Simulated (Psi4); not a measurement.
# SVWN5/cc-pVDZ run of C3H10Si (SMILES C[SiH](C)C)

What is the energy change on altering one bond length of C3H10Si at SVWN5/cc-pVDZ? 

Program for the calculation: Psi4 1.11.

4 further runs of the same task are left out: 4 that didn't finish.

### Step 1. The molecule

C3H10Si has 14 atoms, charge 0, and is taken as a singlet. SMILES: `C[SiH](C)C`. Geometry: relaxed at PBE0-D4/def2-TZVP.

Bond lengths: C1–Si2 1.874 Å, Si2–C3 1.874 Å, Si2–C4 1.874 Å, C1–H5 1.093 Å, C1–H6 1.093 Å, C1–H7 1.094 Å, Si2–H8 1.494 Å, C3–H9 1.094 Å, C3–H10 1.093 Å, C3–H11 1.093 Å, C4–H12 1.093 Å, C4–H13 1.094 Å, C4–H14 1.093 Å. Some angles: C1–Si2–C3 110.3°, C1–Si2–C4 110.3°, C3–Si2–C4 110.3°, C1–Si2–H8 108.6°, C3–Si2–H8 108.6°, C4–Si2–H8 108.6°, Si2–C1–H5 111.2°, Si2–C1–H6 111.1°, Si2–C1–H7 110.9°, Si2–C3–H9 110.9°.

### Step 2. Energy and gradient at SVWN5/cc-pVDZ

The input, input.inp:

```
memory 1.6 GB

molecule {
  C
  Si 1 1.873599
  C 2 1.873551 1 110.33611
  C 2 1.873518 3 110.34071 1 122.18788
  H 1 1.092867 2 111.15067 4 58.89097
  H 1 1.092912 5 107.82447 2 -122.0578
  H 1 1.093627 5 107.83938 6 -116.20878
  H 2 1.494378 4 108.59178 1 118.90162
  H 3 1.093587 2 110.88281 8 179.99727
  H 3 1.092916 9 107.84062 2 121.89132
  H 3 1.092849 10 107.82801 9 -116.21731
  H 4 1.092841 2 111.15351 8 60.07465
  H 4 1.093655 12 107.84533 2 -121.73572
  H 4 1.092895 12 107.8272 13 -116.20474
  symmetry c1
  no_reorient
  no_com
}

set basis cc-pVDZ
set reference rks
set puream true
set e_convergence 1e-09
set d_convergence 1e-08
set scf_type pk
set dft_radial_points 99
set dft_spherical_points 590

e, wfn = gradient('scf', dft_functional={"name": "SVWN5", "x_functionals": {"LDA_X": {}}, "c_functionals": {"LDA_C_VWN": {}}}, return_wfn=True)
oeprop(wfn, 'WIBERG_LOWDIN_INDICES', 'DIPOLE', 'MAYER_INDICES')
```

Command:

```
psi4 input.inp input.out -n 1
```

input.out, cut to the lines that bear on the results:

```text
[...]
  Running in c1 symmetry.
[...]
  Nuclear repulsion =  175.332639497885339
[...]
  Multiplicity = 1
[...]
  Nalpha       = 21
  Nbeta        = 21
[...]
    Number of basis functions: 110
[...]
   @RKS iter   1:  -406.63349869643696    2.53926e-01   1.16615e-02 ADIIS/DIIS
[...]
   @RKS iter  11:  -407.50877937230439   -2.81943e-11   5.84248e-09 DIIS
[...]
    Orbital Energies [Eh]
    ---------------------
    Doubly Occupied:
       1A    -65.101941     2A     -9.756758     3A     -9.756755
       4A     -9.756751     5A     -4.999924     6A     -3.441233
       7A     -3.440858     8A     -3.440858     9A     -0.641714
      10A     -0.606392    11A     -0.606381    12A     -0.424637
      13A     -0.371296    14A     -0.360613    15A     -0.360599
      16A     -0.342894    17A     -0.342880    18A     -0.332883
      19A     -0.263525    20A     -0.263508    21A     -0.262951
[...]
  @RKS Final Energy:  -407.50877937230439
   => Energetics <=
    Nuclear Repulsion Energy =            175.3326394978853386
    One-Electron Energy =                -909.6363016723676083
    Two-Electron Energy =                 365.3531217470457477
    DFT Exchange-Correlation Energy =     -38.5582389448678882
    Empirical Dispersion Energy =           0.0000000000000000
    VV10 Nonlocal Energy =                  0.0000000000000000
    Total Energy =                       -407.5087793723043887
[...]
  -Total Gradient:
     Atom            X                  Y                   Z
    ------   -----------------  -----------------  -----------------
       1        0.000185078365     0.000120273027    -0.009829103503
       2        0.004586684179     0.002540734908     0.001799055678
       3        0.000193032502    -0.009205958785     0.003465181427
       4       -0.007632794448     0.005085497509     0.003491919461
       5       -0.000248513160    -0.011396909289     0.003959814842
       6       -0.009740853284     0.005860711579     0.003950929569
       7        0.009973765782     0.005505126916     0.003826076106
       8       -0.006570670449    -0.003625635873    -0.002527479008
       9        0.009990163834     0.005515781737     0.003845729614
      10       -0.000243022003    -0.000240546507    -0.012030026625
      11       -0.009775838907     0.005763612467     0.004127280179
      12       -0.000332259396    -0.011347978842     0.004133521882
[...]
 Multipole Moments:
 ------------------------------------------------------------------------------------
     Multipole            Electronic (a.u.)      Nuclear  (a.u.)        Total (a.u.)
 ------------------------------------------------------------------------------------
 L = 1.  Multiply by 2.5417464519 to convert [e a0] to [Debye]
 Dipole X            :          0.8875840           -1.1083672           -0.2207832
 Dipole Y            :          0.4900802           -0.6119285           -0.1218483
 Dipole Z            :          0.3412528           -0.4258737           -0.0846210
 Magnitude           :                                                    0.2659942
[...]
```

Wall time 80 s (1 thread of Intel Xeon Platinum 8259CL at 2.50GHz (Skylake/Cascade Lake), shared host); peak memory 0.68 GiB.

### Step 3. The distorted shape at the same level

The input, c3h10si.xyz:

```xyz
14
C3H10Si
C     -1.049487     1.247157    -1.246466
Si    -0.338800    -0.014600     0.348900
C      1.239400     0.684100     1.077800
C     -0.051300    -1.756700    -0.277600
H     -1.980787     0.861757    -1.668966
H     -1.238587     2.263257    -0.891166
H     -0.314287     1.305857    -2.053966
H     -1.379500    -0.059300     1.420400
H      2.029000     0.733500     0.322800
H      1.601800     0.063500     1.901200
H      1.081800     1.694100     1.464300
H     -0.968800    -2.184000    -0.689800
H      0.706900    -1.767300    -1.065700
H      0.291900    -2.413100     0.526000
```

The input, run.py:

```python
import psi4

psi4.set_memory('1600 MB')
psi4.set_num_threads(1)
psi4.core.set_output_file('c3h10si.out', False)

with open('c3h10si.xyz') as f:
    atoms = ''.join(f.readlines()[2:])
mol = psi4.geometry('0 1\n' + atoms + 'symmetry c1')

options = {'basis': 'cc-pVDZ', 'puream': True, 'e_convergence': 1e-09, 'd_convergence': 1e-08, 'scf_type': 'pk', 'dft_radial_points': 99, 'dft_spherical_points': 590}
psi4.set_options(options)

e, wfn = psi4.gradient('scf', dft_functional={"name": "SVWN5", "x_functionals": {"LDA_X": {}}, "c_functionals": {"LDA_C_VWN": {}}}, return_wfn=True)
print('gradient / Eh bohr^-1')
print(e.np.round(6))
print(f'energy = {wfn.energy():.10f} Eh')
for k, v in sorted(psi4.core.scalar_variables().items()):
    print(f'{k:45s} {v:18.10f}')
```

Command:

```
python run.py
```

c3h10si.out, cut to the lines that bear on the results:

```text
[...]
  Running in c1 symmetry.
[...]
  Nuclear repulsion =  169.593818874540688
[...]
  Multiplicity = 1
[...]
  Nalpha       = 21
  Nbeta        = 21
[...]
    Number of basis functions: 110
[...]
   @RKS iter   1:  -406.63789892865316    8.27572e-02   1.15076e-02 DIIS/ADIIS
[...]
   @RKS iter  12:  -407.49185127550857   -1.70530e-12   2.09166e-09 DIIS
[...]
    Orbital Energies [Eh]
    ---------------------
    Doubly Occupied:
       1A    -65.118698     2A     -9.763467     3A     -9.762099
       4A     -9.762096     5A     -5.013161     6A     -3.454951
       7A     -3.454334     8A     -3.454037     9A     -0.637677
      10A     -0.610509    11A     -0.593624    12A     -0.427064
      13A     -0.368643    14A     -0.364134    15A     -0.351851
      16A     -0.346639    17A     -0.334392    18A     -0.331178
      19A     -0.270671    20A     -0.270445    21A     -0.245086
[...]
  @RKS Final Energy:  -407.49185127550857
   => Energetics <=
    Nuclear Repulsion Energy =            169.5938188745406876
    One-Electron Energy =                -898.0561696947470409
    Two-Electron Energy =                 359.4553559224362971
    DFT Exchange-Correlation Energy =     -38.4848563777385166
    Empirical Dispersion Energy =           0.0000000000000000
    VV10 Nonlocal Energy =                  0.0000000000000000
    Total Energy =                       -407.4918512755085658
[...]
  -Total Gradient:
     Atom            X                  Y                   Z
    ------   -----------------  -----------------  -----------------
       1       -0.018327983241     0.031866237493    -0.039971107766
       2        0.011728931966    -0.028038202062     0.039306197267
       3        0.008490366707     0.001547719325     0.006034806694
       4        0.002201509956    -0.010273516995    -0.000478640355
       5        0.009921057167     0.007257448049     0.001842674087
       6        0.000887013031    -0.009755383268    -0.007599722665
       7       -0.010212783300     0.001834350795     0.006427536068
       8        0.006067739156    -0.001053561734    -0.003884186129
       9       -0.008203835668    -0.000454550977     0.008426386278
      10       -0.002901524307     0.007821548317    -0.009052903105
      11        0.002058953226    -0.010965638713    -0.004025176747
      12        0.010133008346     0.004286762946     0.004450079495
[...]
```

On the terminal:

```text
gradient / Eh bohr^-1
[[-0.018328  0.031866 -0.039971]
 [ 0.011729 -0.028038  0.039306]
 [ 0.00849   0.001548  0.006035]
 [ 0.002202 -0.010274 -0.000479]
 [ 0.009921  0.007257  0.001843]
 [ 0.000887 -0.009755 -0.0076  ]
 [-0.010213  0.001834  0.006428]
 [ 0.006068 -0.001054 -0.003884]
 [-0.008204 -0.000455  0.008426]
 [-0.002902  0.007822 -0.009053]
 [ 0.002059 -0.010966 -0.004025]
 [ 0.010133  0.004287  0.00445 ]
 [-0.008103 -0.000312  0.008471]
 [-0.003741  0.00624  -0.009948]]
energy = -407.4918512755 Eh
CURRENT ENERGY                                   -407.4918512755
CURRENT REFERENCE ENERGY                         -407.4918512755
DD SOLVATION ENERGY                                 0.0000000000
DFT FUNCTIONAL TOTAL ENERGY                      -407.4918512755
DFT TOTAL ENERGY                                 -407.4918512755
DFT VV10 ENERGY                                     0.0000000000
DFT XC ENERGY                                     -38.4848563777
GRID ELECTRONS ALPHA                               20.9999970933
GRID ELECTRONS BETA                                20.9999970933
GRID ELECTRONS TOTAL                               41.9999941866
NUCLEAR REPULSION ENERGY                          169.5938188745
ONE-ELECTRON ENERGY                              -898.0561696947
PCM POLARIZATION ENERGY                             0.0000000000
PE ENERGY                                           0.0000000000
SCF ITERATION ENERGY                             -407.4918512755
SCF ITERATIONS                                     12.0000000000
SCF TOTAL ENERGY                                 -407.4918512755
TWO-ELECTRON ENERGY                               359.4553559224
XC GRID RADIAL POINTS                              99.0000000000
XC GRID SPHERICAL POINTS                          590.0000000000
XC GRID TOTAL POINTS                           768613.0000000000
```

It took 79 s on 1 thread of Intel Xeon Platinum 8259CL at 2.50GHz (Skylake/Cascade Lake), shared host; peak memory 0.7 GiB.

### Step 4. Outcome

Level: SVWN5/cc-pVDZ.

| quantity | value |
| --- | --- |
| first shape: total energy | -407.50878 Eh |
| first shape: dipole moment | 0.68 D |
| first shape: HOMO energy | -7.16 eV |
| first shape: LUMO energy | 0.80 eV |
| first shape: HOMO–LUMO gap | 7.95 eV |
| first shape: largest force on an atom | 0.621 eV/Å |
| distorted shape: total energy | -407.49185 Eh |
| distorted shape: dipole moment | 0.78 D |
| distorted shape: HOMO energy | -6.67 eV |
| distorted shape: LUMO energy | 0.66 eV |
| distorted shape: HOMO–LUMO gap | 7.33 eV |
| distorted shape: largest force on an atom | 2.792 eV/Å |
| energy change with the C1–Si2 bond stretched from 1.874 to 2.155 Å | 0.461 eV |

In words: With the C1–Si2 bond stretched from 1.874 to 2.155 Å the energy rises by 0.46 eV (10.6 kcal/mol). The first shape isn't relaxed at this level, so the change isn't measured from a minimum. The largest force (first shape) is 0.62 eV/Å: the shape isn't a stationary point for this species at this level.
